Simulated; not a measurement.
# AlF3H4HfO2: two geometries relaxed, part 2 of 3

Aim: relax the geometries before and after the reaction (ligand exchange), and see whether they are two minima and how far apart in energy. Meant to form: Hf1–O7, H11–F2; to break: Hf1–F2, H11–O7. The start is a guess near the saddle point, from which both ends are pulled out.

RKS PBE-D4/def2-SVP. Earlier steps stand in the parts before.

## 5. More of the same log: end point A relaxed

The log, continued:

```text
mean field -20198.11870765 eV, -742.2671717294 hartree, gradient 8.2e-6 eV, S^2 0.000000; 0 other end points of the search recorded, 0 dependent functions left out
the calculation of the forces begins
reference -20198.11878622 eV, -742.2671746170 hartree; 36, 36 occupied and 104, 104 virtual orbitals, 1469 factors
relax step  15: F+E_penalty+E_count = -20198.34547388 eV  Δ(F+E_penalty+E_count) = -1.025e-2 eV  max|allowed force component| = 2.444e-1 eV/Å  Δτ_max = 0.1137 Å  (38 SCF iters, accepted)
these checks for a lower state are left out or cut short: starts, cluster_reference, orbital_swaps, neighbouring_geometries, increment
1469 factors; their error is unknown
mean field -20198.12974823 eV, -742.2675774636 hartree, gradient 9.2e-6 eV, S^2 0.000000; 0 other end points of the search recorded, 0 dependent functions left out
the calculation of the forces begins
reference -20198.12982666 eV, -742.2675803456 hartree; 36, 36 occupied and 104, 104 virtual orbitals, 1469 factors
relax step  16: F+E_penalty+E_count = -20198.35689033 eV  Δ(F+E_penalty+E_count) = -1.142e-2 eV  max|allowed force component| = 1.269e-1 eV/Å  Δτ_max = 0.0944 Å  (31 SCF iters, accepted)
these checks for a lower state are left out or cut short: starts, cluster_reference, orbital_swaps, neighbouring_geometries, increment
1469 factors; their error is unknown
mean field -20198.13674317 eV, -742.2678345225 hartree, gradient 1.9e-5 eV, S^2 0.000000; 0 other end points of the search recorded, 0 dependent functions left out
the calculation of the forces begins
reference -20198.13682153 eV, -742.2678374023 hartree; 36, 36 occupied and 104, 104 virtual orbitals, 1469 factors
relax step  17: F+E_penalty+E_count = -20198.36426500 eV  Δ(F+E_penalty+E_count) = -7.375e-3 eV  max|allowed force component| = 6.375e-2 eV/Å  Δτ_max = 0.0954 Å  (30 SCF iters, accepted)
these checks for a lower state are left out or cut short: starts, cluster_reference, orbital_swaps, neighbouring_geometries, increment
1469 factors; their error is unknown
mean field -20198.12423965 eV, -742.2673750268 hartree, gradient 8.1e-6 eV, S^2 0.000000; 0 other end points of the search recorded, 0 dependent functions left out
the calculation of the forces begins
reference -20198.12431783 eV, -742.2673778998 hartree; 36, 36 occupied and 104, 104 virtual orbitals, 1469 factors
relax step  18: F+E_penalty+E_count = -20198.35176619 eV  Δ(F+E_penalty+E_count) = +1.250e-2 eV  max|allowed force component| = 7.886e-1 eV/Å  Δτ_max = 0.1883 Å  (37 SCF iters, rejected (line search))
these checks for a lower state are left out or cut short: starts, cluster_reference, orbital_swaps, neighbouring_geometries, increment
1469 factors; their error is unknown
mean field -20198.14211985 eV, -742.2680321120 hartree, gradient 6.5e-6 eV, S^2 0.000000; 0 other end points of the search recorded, 0 dependent functions left out
the calculation of the forces begins
reference -20198.14219823 eV, -742.2680349923 hartree; 36, 36 occupied and 104, 104 virtual orbitals, 1469 factors
relax step  19: F+E_penalty+E_count = -20198.36975435 eV  Δ(F+E_penalty+E_count) = -5.489e-3 eV  max|allowed force component| = 7.283e-2 eV/Å  Δτ_max = 0.0942 Å  (30 SCF iters, accepted)
these checks for a lower state are left out or cut short: starts, cluster_reference, orbital_swaps, neighbouring_geometries, increment
1469 factors; their error is unknown
mean field evaluation 160: about -20198.2452 eV, gradient 9.0e-2 eV
mean field -20198.14486363 eV, -742.2681329442 hartree, gradient 9.6e-6 eV, S^2 0.000000; 0 other end points of the search recorded, 0 dependent functions left out
the calculation of the forces begins
reference -20198.14494197 eV, -742.2681358231 hartree; 36, 36 occupied and 104, 104 virtual orbitals, 1469 factors
relax step  20: F+E_penalty+E_count = -20198.37240936 eV  Δ(F+E_penalty+E_count) = -2.655e-3 eV  max|allowed force component| = 4.304e-2 eV/Å  Δτ_max = 0.0407 Å  (29 SCF iters, accepted)
these checks for a lower state are left out or cut short: starts, cluster_reference, orbital_swaps, neighbouring_geometries, increment
1469 factors; their error is unknown
mean field -20198.14519345 eV, -742.2681450649 hartree, gradient 1.4e-5 eV, S^2 0.000000; 0 other end points of the search recorded, 0 dependent functions left out
the calculation of the forces begins
reference -20198.14527170 eV, -742.2681479405 hartree; 36, 36 occupied and 104, 104 virtual orbitals, 1469 factors
relax step  21: F+E_penalty+E_count = -20198.37262846 eV  Δ(F+E_penalty+E_count) = -2.191e-4 eV  max|allowed force component| = 1.678e-1 eV/Å  Δτ_max = 0.0420 Å  (30 SCF iters, accepted)
these checks for a lower state are left out or cut short: starts, cluster_reference, orbital_swaps, neighbouring_geometries, increment
1469 factors; their error is unknown
mean field -20198.14551802 eV, -742.2681569924 hartree, gradient 7.6e-6 eV, S^2 0.000000; 0 other end points of the search recorded, 0 dependent functions left out
the calculation of the forces begins
reference -20198.14559626 eV, -742.2681598679 hartree; 36, 36 occupied and 104, 104 virtual orbitals, 1469 factors
relax step  22: F+E_penalty+E_count = -20198.37305248 eV  Δ(F+E_penalty+E_count) = -4.240e-4 eV  max|allowed force component| = 8.477e-2 eV/Å  Δτ_max = 0.0197 Å  (31 SCF iters, accepted)
these checks for a lower state are left out or cut short: starts, cluster_reference, orbital_swaps, neighbouring_geometries, increment
1469 factors; their error is unknown
mean field -20198.14601762 eV, -742.2681753525 hartree, gradient 7.5e-6 eV, S^2 0.000000; 0 other end points of the search recorded, 0 dependent functions left out
the calculation of the forces begins
reference -20198.14609583 eV, -742.2681782267 hartree; 36, 36 occupied and 104, 104 virtual orbitals, 1469 factors
relax step  23: F+E_penalty+E_count = -20198.37356000 eV  Δ(F+E_penalty+E_count) = -5.075e-4 eV  max|allowed force component| = 2.422e-2 eV/Å  Δτ_max = 0.0162 Å  (30 SCF iters, accepted)
1469 factors; their error is unknown
mean field evaluation 192: about -20197.2353 eV, gradient 2.4e1 eV
mean field -20198.14601762 eV, -742.2681753525 hartree, gradient 7.4e-6 eV, S^2 0.000000; 1 other end points of the search recorded, 0 dependent functions left out
the calculation of the forces begins
reference -20198.14609583 eV, -742.2681782267 hartree; 36, 36 occupied and 104, 104 virtual orbitals, 1469 factors
Total energy: -20198.37363821 eV, -742.2765402547 hartree
Atom 0 at    -0.221821     0.315106     0.161255 Å, force     0.024219    -0.008700     0.000989 eV/Å
Atom 1 at     0.272868     0.923504     1.924064 Å, force     0.000651     0.001145     0.003819 eV/Å
Atom 2 at     1.207662    -0.858012    -0.338082 Å, force    -0.017761     0.011611     0.003383 eV/Å
Atom 3 at     2.024263    -1.334406    -0.530715 Å, force     0.008102    -0.003773    -0.002104 eV/Å
Atom 4 at    -0.181326     1.996346    -0.770768 Å, force     0.002944     0.014056    -0.007643 eV/Å
Atom 5 at    -1.706557    -0.442941    -1.223041 Å, force    -0.003620    -0.006470    -0.000499 eV/Å
Atom 6 at    -1.931896    -0.546309     1.163608 Å, force    -0.008595    -0.009048     0.002262 eV/Å
Atom 7 at    -3.061176    -1.168985    -0.202595 Å, force    -0.006658    -0.000369    -0.004448 eV/Å
Atom 8 at    -3.019033    -2.759315    -0.318113 Å, force    -0.000821     0.001579     0.000944 eV/Å
Atom 9 at    -4.378129    -0.277059    -0.314651 Å, force    -0.001031    -0.001193    -0.001702 eV/Å
Atom 10 at    -2.063958    -0.538231     2.126737 Å, force     0.002569     0.001161     0.004999 eV/Å
Dipole moment:     0.229114    -0.435084     0.276937 e Å
```

Wall time 48 s (4 threads of Intel Xeon Platinum 8259CL at 2.50GHz (Skylake/Cascade Lake), shared host); peak memory 0.23 GiB.

The steps of the relaxation:

| step | energy from step 1 (eV) | largest force component (eV/Å) |
| --- | --- | --- |
| 1 | 0.0000 | 1.1004 |
| 2 | -0.2096 | 1.2741 |
| 3 | -0.5054 | 1.6398 |
| 4 | -0.8529 | 1.4729 |
| 5 | -0.9609 | 2.2231 |
| 6 | -1.1083 | 0.5175 |
| 7 | -1.1606 | 0.1911 |
| 8 | -1.1784 | 0.3825 |
| 9 | -1.1908 | 0.4400 |
| 10 | -1.2140 | 0.1627 |
| 11 | -1.2231 | 0.1878 |
| 12 | -1.2300 | 0.1694 |
| 13 | -1.2395 | 0.3075 |
| 14 | -1.2473 | 0.3158 |
| 15 | -1.2575 | 0.2444 |
| 16 | -1.2689 | 0.1269 |
| 17 | -1.2763 | 0.0637 |
| 18x | -1.2638 | 0.7886 |
| 19 | -1.2818 | 0.0728 |
| 20 | -1.2845 | 0.0430 |
| 21 | -1.2847 | 0.1678 |
| 22 | -1.2851 | 0.0848 |
| 23 | -1.2856 | 0.0242 |

Step 1 is the start. 1 step was tried and not accepted (18; marked x where the table lists them).

After: Bond lengths: Hf1–F2 1.929 Å, Hf1–O3 1.915 Å, O3–H4 0.965 Å, Hf1–F5 1.923 Å, Hf1–F6 2.167 Å, Hf1–O7 2.161 Å, F6–Al8 1.845 Å, O7–Al8 1.879 Å, Al8–H9 1.595 Å, Al8–H10 1.595 Å, O7–H11 0.972 Å. Angles (14 of 21 angles, heavy atoms first): F2–Hf1–O3 103.9°, F2–Hf1–F5 99.3°, F2–Hf1–F6 150.4°, F2–Hf1–O7 84.5°, O3–Hf1–F5 113.2°, O3–Hf1–F6 97.5°, O3–Hf1–O7 117.9°, F5–Hf1–F6 90.6°, F5–Hf1–O7 126.2°, F6–Hf1–O7 67.3°, Hf1–F6–Al8 106.7°, Hf1–O7–Al8 105.7°, F6–Al8–O7 80.2°, Hf1–O3–H4 170.4°.

Pairs that crossed the distance rule for bonds on the way: came closer Hf1–O7, Hf1–Al8.

## 6. A restrained relaxation towards end B

Springs on the bonds that form and break draw the guess towards this end; the thresholds are loose.

input.yaml

```yaml
crystal:
  periodic: [false, false, false]
  atoms:
    - { symbol: Hf, position_ang: [0.0, 0.0, 0.0] }
    - { symbol: F, position_ang: [0.0, 0.0, 2.33] }
    - { symbol: O, position_ang: [1.952, 0.0, -0.6893] }
    - { symbol: H, position_ang: [2.2684, -0.9521, -0.806] }
    - { symbol: F, position_ang: [-0.9326, 1.6157, -0.6593] }
    - { symbol: F, position_ang: [-0.9326, -1.6157, -0.6593] }
    - { symbol: O, position_ang: [-2.2491, 0.0, 0.7473] }
    - { symbol: Al, position_ang: [-3.5628, -0.9643, 0.0314] }
    - { symbol: H, position_ang: [-3.2937, -2.4314, -0.4258] }
    - { symbol: H, position_ang: [-4.9834, -0.3425, -0.1389] }
    - { symbol: H, position_ang: [-1.3253, 0.0, 1.9476] }
basis:
  gaussian: { orbitals: def2-SVP }
hamiltonian:
  xc: pbe
  dispersion: d4
relax:
  f_tol: 0.15
  max_steps: 25
  restrain:
    - { distance: [0, 6], at: 2.07, k: 30.0 }
    - { distance: [10, 1], at: 0.92, k: 30.0 }
    - { distance: [0, 1], at: 3.18, k: 30.0 }
    - { distance: [10, 6], at: 2.21, k: 30.0 }
```

Launch:

```bash
$ dft run input.yaml --threads 4 --pin off --max-ram 5120MiB --backend cpu --events-out ev --progress --plain --runs-dir out
```

Output, shortened:

```text
Warning: RAYON_NUM_THREADS=4 ignored (pool sized by the plan → 4); use --threads N
[...]
[... 1 set-up line as earlier in the session ...]
[...]
1469 factors; their error is unknown
[...]
mean field -20193.60219423 eV, -742.1011929228 hartree, gradient 1.2e-5 eV, S^2 0.000000; 0 other end points of the search recorded, 0 dependent functions left out
[...]
reference -20193.60227104 eV, -742.1011957454 hartree; 36, 36 occupied and 104, 104 virtual orbitals, 1469 factors
[...]
  distance Hf 0 - O 6 = 2.0361 Å
  distance H 10 - F 1 = 0.9485 Å
  distance Hf 0 - F 1 = 3.1790 Å
  distance H 10 - O 6 = 2.2060 Å
[...]
1469 factors; their error is unknown
mean field -20195.94128008 eV, -742.1871527424 hartree, gradient 8.4e-6 eV, S^2 0.000000; 0 other end points of the search recorded, 0 dependent functions left out
[...]
reference -20195.94136101 eV, -742.1871557166 hartree; 36, 36 occupied and 104, 104 virtual orbitals, 1469 factors
```

(Continued in part 3 of 3.)
